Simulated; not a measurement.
# Cs started on a Ca site and Ca started on a Cs site in perovskite CsCaF3, 40 atoms, charge 0, part 3 of 3

PAW. Earlier steps stand in the parts before.

**4. Single point with r²SCAN**

Contents of in.yaml:

```yaml
crystal:
  lattice:
    - [8.988828, 0.000000, 0.000000]
    - [0.000000, 8.988828, 0.000000]
    - [0.000000, 0.000000, 8.988828]
  atoms:
    - { symbol: Ca, position: [0.996082, 0.038438, 0.100327] }
    - { symbol: Ca, position: [0.247499, 0.240775, 0.757188] }
    - { symbol: Ca, position: [0.246207, 0.763176, 0.243283] }
    - { symbol: Ca, position: [0.251952, 0.748116, 0.747986] }
    - { symbol: Ca, position: [0.755427, 0.254467, 0.261145] }
    - { symbol: Ca, position: [0.754242, 0.243335, 0.759632] }
    - { symbol: Ca, position: [0.753236, 0.751871, 0.243260] }
    - { symbol: Ca, position: [0.756244, 0.752249, 0.743497] }
    - { symbol: Cs, position: [0.011678, 0.002733, 0.514859] }
    - { symbol: Cs, position: [0.994749, 0.507610, 0.988656] }
    - { symbol: Cs, position: [0.999238, 0.493691, 0.514089] }
    - { symbol: Cs, position: [0.500423, 0.986436, 0.988165] }
    - { symbol: Cs, position: [0.498299, 0.000208, 0.496958] }
    - { symbol: Cs, position: [0.513706, 0.521066, 0.985613] }
    - { symbol: Cs, position: [0.501874, 0.502914, 0.514087] }
    - { symbol: Cs, position: [0.280174, 0.295555, 0.222733] }
    - { symbol: F, position: [0.155640, 0.171442, 0.973320] }
    - { symbol: F, position: [0.282168, 0.257716, 0.522199] }
    - { symbol: F, position: [0.273285, 0.743482, 0.995433] }
    - { symbol: F, position: [0.250656, 0.750104, 0.496735] }
    - { symbol: F, position: [0.808992, 0.209056, 0.008249] }
    - { symbol: F, position: [0.731654, 0.259459, 0.509292] }
    - { symbol: F, position: [0.737180, 0.752176, 0.992533] }
    - { symbol: F, position: [0.763930, 0.743465, 0.492371] }
    - { symbol: F, position: [0.991495, 0.221877, 0.268860] }
    - { symbol: F, position: [0.997645, 0.255374, 0.720335] }
    - { symbol: F, position: [0.993075, 0.798661, 0.178961] }
    - { symbol: F, position: [0.003504, 0.744703, 0.747748] }
    - { symbol: F, position: [0.539708, 0.175550, 0.229797] }
    - { symbol: F, position: [0.502309, 0.254345, 0.796050] }
    - { symbol: F, position: [0.500302, 0.748494, 0.251005] }
    - { symbol: F, position: [0.505057, 0.739502, 0.737816] }
    - { symbol: F, position: [0.205645, 0.998660, 0.236841] }
    - { symbol: F, position: [0.270199, 0.992931, 0.732420] }
    - { symbol: F, position: [0.148139, 0.551314, 0.256801] }
    - { symbol: F, position: [0.253857, 0.494859, 0.769519] }
    - { symbol: F, position: [0.787287, 0.998574, 0.247887] }
    - { symbol: F, position: [0.743230, 0.997948, 0.737270] }
    - { symbol: F, position: [0.743448, 0.501131, 0.237800] }
    - { symbol: F, position: [0.747040, 0.497676, 0.759092] }
  symmetry: { detect: false }
kpoints:
  mp_grid: { grid: [1, 1, 1], shift: [0.25, 0.25, 0.25] }
hamiltonian:
  xc: r2scan
scf:
  occupations: { method: fermi_dirac, width: 0.01 }
output:
  forces: true
  eigenvalues: true
  populations: true
  eigenstates: { kpoints: [[0.25, 0.25, 0.25]], e_range: [-6.0, 6.0], localisation: true }
```

The run is started by

```sh
$ dft run in.yaml --threads 8 --pin off --max-ram 13300MiB --runs-dir r --events-out ev --progress --plain
```

Standard output:

```text
Pseudopotentials: kind: paw
Functional definition: r2SCAN
  parameter k0 = 0.174
  parameter k1 = 0.065
  parameter a1 = 4.9479
  exchange = r2scan_x(k0 = k0, k1 = k1, a1 = a1)
  correlation = r2scan_c
Crystal: 40 atoms, lattice volume = 726.289 Å³
Basis set: ecut = 500 eV, 18349 PW (Γ), exchange–correlation on 288×288×288 points (64 copies of the dense FFT grid, shifted against one another)
Bands: 200, of which v1, the nominal top of the filled ones, is band 160 counted from 1 (159 counted from 0)
Symmetry: 1 space group operations
k-points: 1
Non-local potential: Ca, projectors of the file, l = 0: 3, l = 1: 2, l = 2: 2
Non-local potential: Cs, projectors of the file, l = 0: 3, l = 1: 2, l = 2: 2, l = 3: 2
Non-local potential: F, projectors of the file, l = 0: 2, l = 1: 2, l = 2: 1
PAW form: soft (Blöchl's): semilocal exchange-correlation on the pseudo side does not see the compensation charge
PAW frozen core: Ca, regenerated for the run's functional (the file was generated under x = pbe(κ = 0.804, μ = 0.2195149727645171), c = pbe(β = 0.06672455060314922))
PAW frozen core: Cs, regenerated for the run's functional (the file was generated under x = pbe(κ = 0.804, μ = 0.2195149727645171), c = pbe(β = 0.06672455060314922))
PAW frozen core: F, regenerated for the run's functional (the file was generated under x = pbe(κ = 0.804, μ = 0.2195149727645171), c = pbe(β = 0.06672455060314922))
PAW one-centre angular grid: Ca, 302 points (default); XC on 160 Gauss nodes
PAW one-centre angular grid: Cs, 302 points (default); XC on 160 Gauss nodes
PAW one-centre angular grid: F, 302 points (default); XC on 160 Gauss nodes
Initial density: superposition of atomic densities (neutral atoms: chi_scale 0, normalization atom), corrected by the library's trained network
Initial wavefunctions: pseudopotential atomic-orbital guess
Functional: x = r2scan, c = r2scan; τ floored in thin density (d = 2e-4 eV/Å³)
SCF iter   1: F=—  HF=-79570.363267 eV  |F-HF|=—  |Δ(HF+E_count)|=         —  Δρ=8.56e-3  dr2=5.61e-1  dr2_τ=8.15e-1  ethr=1.77e-3  ⟨swp⟩=9.0  Hψ=976  notcnv=0  defer=8
preconditioner: auto → Resta (q_TF=auto, 2.380 Å⁻¹)  ε∞=2.8  [insulator: Δε(μ)=7.624 eV  Ē_g=17.895 eV  σ=0.010 eV  W_gap=1.00  n_scr=170 (ndim 8)  ℏωp=24.0 eV  f_vac=0.058  D(μ)=0.00/eV (n_scr^D=0)  ε∞_Penn≈2.8]
SCF iter   2: F=—  HF=-79571.298136 eV  |F-HF|=—  |Δ(HF+E_count)|=   9.35e-1  Δρ=3.73e-3  dr2=5.48e-2  dr2_τ=1.10e-2  ethr=1.75e-4  ⟨swp⟩=3.0  Hψ=390  notcnv=0  defer=36
SCF iter   3: F=—  HF=-79571.285107 eV  |F-HF|=—  |Δ(HF+E_count)|=   1.30e-2  Δρ=1.38e-3  dr2=1.12e-2  dr2_τ=1.27e-3  ethr=1.71e-5  ⟨swp⟩=3.0  Hψ=266  notcnv=0  defer=36
SCF iter   4: F=—  HF=-79571.281641 eV  |F-HF|=—  |Δ(HF+E_count)|=   3.47e-3  Δρ=3.20e-4  dr2=4.13e-4  dr2_τ=6.92e-5  ethr=3.50e-6  ⟨swp⟩=3.0  Hψ=299  notcnv=0  defer=36
SCF iter   5: F=—  HF=-79571.281724 eV  |F-HF|=—  |Δ(HF+E_count)|=   8.25e-5  Δρ=1.03e-4  dr2=5.32e-5  dr2_τ=5.12e-6  ethr=1.29e-7  ⟨swp⟩=2.0  Hψ=314  notcnv=0  defer=36
SCF iter   6: F=—  HF=-79571.282488 eV  |F-HF|=—  |Δ(HF+E_count)|=   7.64e-4  Δρ=3.82e-5  dr2=7.16e-6  dr2_τ=7.44e-7  ethr=1.66e-8  ⟨swp⟩=2.0  Hψ=352  notcnv=0  defer=36
SCF iter   7: F=—  HF=-79571.282489 eV  |F-HF|=—  |Δ(HF+E_count)|=   9.77e-7  Δρ=1.05e-5  dr2=8.31e-7  dr2_τ=7.28e-8  ethr=2.24e-9  ⟨swp⟩=2.0  Hψ=316  notcnv=0  defer=36
SCF iter   8: F=-79571.282489 eV  HF=-79571.282489 eV  |F-HF|=7.42e-9  |Δ(HF+E_count)|=   6.45e-8  Δρ=1.82e-6  dr2=2.60e-8  dr2_τ=1.64e-9  ethr=3.13e-11  ⟨swp⟩=13.0  Hψ=1192  notcnv=0
SCF 1 converged in 8 iterations: F = -79571.282489 eV  dr2 = 2.60e-8
NSCF: frozen V_eff on 1 k-points
SCF converged after 8 iterations
Free energy (F): -79571.282489 eV
Harris-Foulkes:  -79571.282489 eV  (|F-HF|=7.42e-9)
Internal energy: -79571.282489 eV  (E = F + TS)
E sigma→0 (E₀):  -79571.282489 eV
Fermi energy:    6.835683 eV
--- Per-component energies (eV) ---
  E_band       = -2212.081517
  E_kinetic    = 8410.231706
  E_local      = -23590.813871  (includes V_loc(G=0)·N_el)
  E_nonlocal   = 2485.723278
  E_hartree    = 8967.629154
  E_xc         = -4332.909479
  E_vxc        = -5495.201547  (∫ρ·V_xc dr)
  E_paw        = -52529.010401  (= ΣΔE_a)
  E_vpaw       = -2312.571316  (= ΣTr[D̂ρ^β])
  E_aug_tail   = 0.024594  (compensation charges beyond the density's cutoff)
  E_vtau       = 355.260284  (kinetic-family band-sum trace: ∫τ·v_τ [+ j·A + Jᵃ·Aᵃ] dr)
  E_ewald      = -18980.037785
  E_core_change = -2.119685  (= ΣΔE_core)
  E_smearing   = -0.000000  (= −TS)
  E_closure    = 0.000000  (closes the sum)
  Σ components = -79571.282489   (vs F -79571.282489, Δ=0.00e0)
--- Forces (eV/Å), atoms counted from 1 ---
  atom   1  Ca    -0.04535314    -0.06426645    -0.12257797
  atom   2  Ca     0.00504609     0.00995507     0.04705898
  atom   3  Ca     0.02941067     0.01484717     0.02065298
  atom   4  Ca     0.00391058    -0.01623927    -0.00814266
  atom   5  Ca     0.00891975     0.03093899    -0.00591334
  atom   6  Ca    -0.01441773     0.01751708     0.02508881
  atom   7  Ca    -0.00018376    -0.01223128     0.00965671
  atom   8  Ca    -0.00362921    -0.01501357    -0.00684113
  atom   9  Cs    -0.01363335    -0.02269086    -0.00983464
  atom  10  Cs    -0.01241871    -0.04114580    -0.00976239
  atom  11  Cs    -0.02027655     0.00543342    -0.01048594
  atom  12  Cs    -0.01590323     0.00548113     0.00620852
  atom  13  Cs     0.01797126    -0.02189801    -0.01760162
  atom  14  Cs    -0.00655602    -0.06650197     0.05995331
  atom  15  Cs    -0.00602276    -0.00307932    -0.05336623
  atom  16  Cs     0.05577674     0.06913022    -0.03811535
  atom  17  F     -0.01269417    -0.02150553    -0.04215471
  atom  18  F     -0.03205715    -0.01879278     0.00887991
  atom  19  F     -0.05555416     0.00661524     0.01090940
  atom  20  F     -0.00132996    -0.01013244    -0.01196579
  atom  21  F     -0.01649423    -0.00640361     0.00702744
  atom  22  F      0.02020658    -0.02172262     0.00710088
  atom  23  F      0.05405081     0.03120557     0.00549309
  atom  24  F     -0.00976672     0.01448650     0.00708896
  atom  25  F      0.00216951     0.04737095     0.02553256
  atom  26  F      0.01322986    -0.01292281     0.05582471
  atom  27  F      0.03095343    -0.03863752     0.02061735
  atom  28  F      0.00326918     0.03134280     0.02061223
  atom  29  F      0.04821700    -0.00347879     0.00606241
  atom  30  F     -0.01129336    -0.00243838    -0.04875638
  atom  31  F     -0.00623564    -0.01414803     0.00462304
  atom  32  F     -0.00505822     0.03617358     0.00458413
  atom  33  F      0.03863105     0.00793235     0.00357442
  atom  34  F     -0.01471661     0.00724703     0.02699970
  atom  35  F     -0.01680166     0.04364882     0.00176629
  atom  36  F      0.00288245    -0.00276926    -0.01739393
  atom  37  F     -0.04371389     0.02024472     0.00775237
  atom  38  F      0.01448359     0.00236757     0.01865573
  atom  39  F      0.00796290     0.00981742     0.02038045
  atom  40  F      0.00701861     0.00458306    -0.02865073
  max |Σ_I F_I| component: 5.42e-4 eV/Å
--- Band table (eV) ---
  k-point 0: bands = ["-35.0718", "-34.7671", "-34.6852", "-34.6446", "-34.5201", "-34.3762", "-34.2939", "-34.2899", "-18.6572", "-18.5462", "-18.4568", "-18.4247", "-18.4119", "-18.4005", "-18.3816", "-18.3115", "-18.2496", "-18.2254", "-18.2125", "-18.1908", "-18.1793", "-18.1460", "-18.1262", "-18.1198", "-18.1029", "-18.0779", "-17.9556", "-17.9182", "-17.9106", "-17.8803", "-17.7298", "-17.4852", "-15.5523", "-15.5182", "-15.2610", "-15.2020", "-15.1845", "-15.1488", "-15.1364", "-15.0879", "-15.0553", "-14.9481", "-14.8731", "-14.8374", "-14.8227", "-14.7576", "-14.7437", "-14.7086", "-14.6891", "-14.6080", "-14.5774", "-14.5483", "-14.4190", "-14.3865", "-14.3169", "-14.3090", "-14.2757", "-14.2410", "-14.2257", "-14.1484", "-14.1169", "-14.0606", "-14.0179", "-13.9609", "-2.7150", "-2.5043", "-2.4306", "-2.3290", "-2.2932", "-2.2008", "-2.1453", "-2.1059", "-2.0820", "-2.0441", "-2.0238", "-1.9765", "-1.9565", "-1.9013", "-1.8709", "-1.8437", "-1.7861", "-1.7781", "-1.7411", "-1.7164", "-1.6907", "-1.4262", "-1.4077", "-1.2652", "0.5430", "0.7045", "0.7380", "0.8472", "0.8698", "0.9021", "1.0071", "1.0197", "1.0698", "1.0760", "1.1079", "1.1622", "1.1833", "1.2075", "1.2409", "1.2660", "1.3184", "1.3390", "1.3663", "1.3965", "1.4114", "1.4326", "1.4532", "1.4621", "1.4711", "1.5041", "1.5307", "1.5516", "1.5952", "1.6097", "1.6236", "1.6381", "1.6581", "1.6729", "1.7115", "1.7324", "1.7558", "1.7740", "1.7834", "1.8036", "1.8236", "1.8387", "1.8674", "1.8844", "1.9029", "1.9175", "1.9313", "1.9455", "1.9669", "1.9813", "2.0065", "2.0267", "2.0447", "2.0611", "2.0753", "2.1052", "2.1270", "2.1472", "2.1585", "2.2067", "2.2264", "2.2515", "2.2730", "2.3293", "2.3837", "2.4571", "2.5323", "2.5514", "2.5778", "2.6151", "2.7689", "3.1566", "10.5148", "10.8308", "11.0606", "11.3158", "11.4761", "11.5090", "11.5973", "11.6538", "11.7166", "11.7982", "11.8309", "11.8885", "11.9427", "11.9973", "12.0452", "12.0788", "12.1127", "12.1871", "12.2118", "12.2503", "12.2802", "12.3078", "12.3689", "12.3869", "12.4666", "12.5416", "12.5820", "12.6158", "12.6459", "12.6924", "12.7553", "12.8231", "12.8623", "12.9044", "12.9542", "13.0613", "13.1057", "13.1646", "13.2090", "13.2402"]
--- Löwdin populations: 40 sites ---
  site symbol       q [e]
     0     Ca      8.2230
     1     Ca      8.2382
     2     Ca      8.2345
     3     Ca      8.2429
     4     Ca      8.2332
     5     Ca      8.2404
     6     Ca      8.2370
     7     Ca      8.2440
     8     Cs      8.0924
     9     Cs      8.0941
    10     Cs      8.0954
    11     Cs      8.0922
    12     Cs      8.0981
    13     Cs      8.0909
    14     Cs      8.0959
    15     Cs      8.0884
    16      F      7.7905
    17      F      7.7940
    18      F      7.7909
    19      F      7.7913
    20      F      7.7850
    21      F      7.7896
    22      F      7.7910
    23      F      7.7911
    24      F      7.7829
    25      F      7.7912
    26      F      7.7827
    27      F      7.7923
    28      F      7.7967
    29      F      7.7915
    30      F      7.7905
    31      F      7.7920
    32      F      7.7844
    33      F      7.7917
    34      F      7.7980
    35      F      7.7913
    36      F      7.7839
    37      F      7.7910
    38      F      7.7903
    39      F      7.7924
  spilling = 0.007480 (of n_electrons = 320.000000)
```

Run time: 9.7 s. Hardware: 8 threads of Intel Xeon 6975P-C, shared host; peak memory 2.5 GiB.

Top filled level 3.157 eV, lowest empty level 10.515 eV: 7.36 eV apart at the single k point (¼, ¼, ¼).

The states next to the gap (eigenstates.tsv), from the top filled level:

```tsv
level (eV)	spin	filling	atoms sharing it	main element	its share	largest atom
-0.58	both	2.00	2.7	F	0.95	F18 (0.60)
-0.54	both	2.00	5.3	F	0.90	F35 (0.31)
-0.39	both	2.00	5.2	F	0.87	F18 (0.33)
0.00	both	2.00	4.3	F	0.80	F35 (0.33)
7.36	both	0.00	18.8	F	0.61	Ca1 (0.16)
7.67	both	0.00	15.3	F	0.43	Cs14 (0.14)
7.90	both	0.00	19.9	F	0.47	Cs14 (0.11)
```

On these atoms r²SCAN leaves forces up to 0.15 eV/Å (on Ca1), as they were relaxed at another level of theory (and may have been on other k points).

**5. What came out**

The summary covers parts 1 to 3.

```
             level                   time  top filled to lowest empty (eV)
PBEsol, relaxation   28 s (8 CPU threads)                             6.60
             HSE06   50 s (8 CPU threads)                             8.56
            r²SCAN  9.7 s (8 CPU threads)                             7.36
```

| quantity | value |
| --- | --- |
| relaxation | 14 recorded steps, 7.38 eV gained |
| largest shift | 1.09 Å (F17) |

**What this shows.** Relaxation gains 7.38 eV, with shifts up to 1.09 Å (F17). At the same k points, PBEsol gives a spacing 1.96 eV smaller and r²SCAN gives a spacing 1.20 eV smaller than the 8.56 eV of HSE06. In a defect cell this spacing can involve defect levels, so it need not be the gap. Exact exchange costs time: HSE06 ran about 5.2 times as long as r²SCAN on the same kind of device.
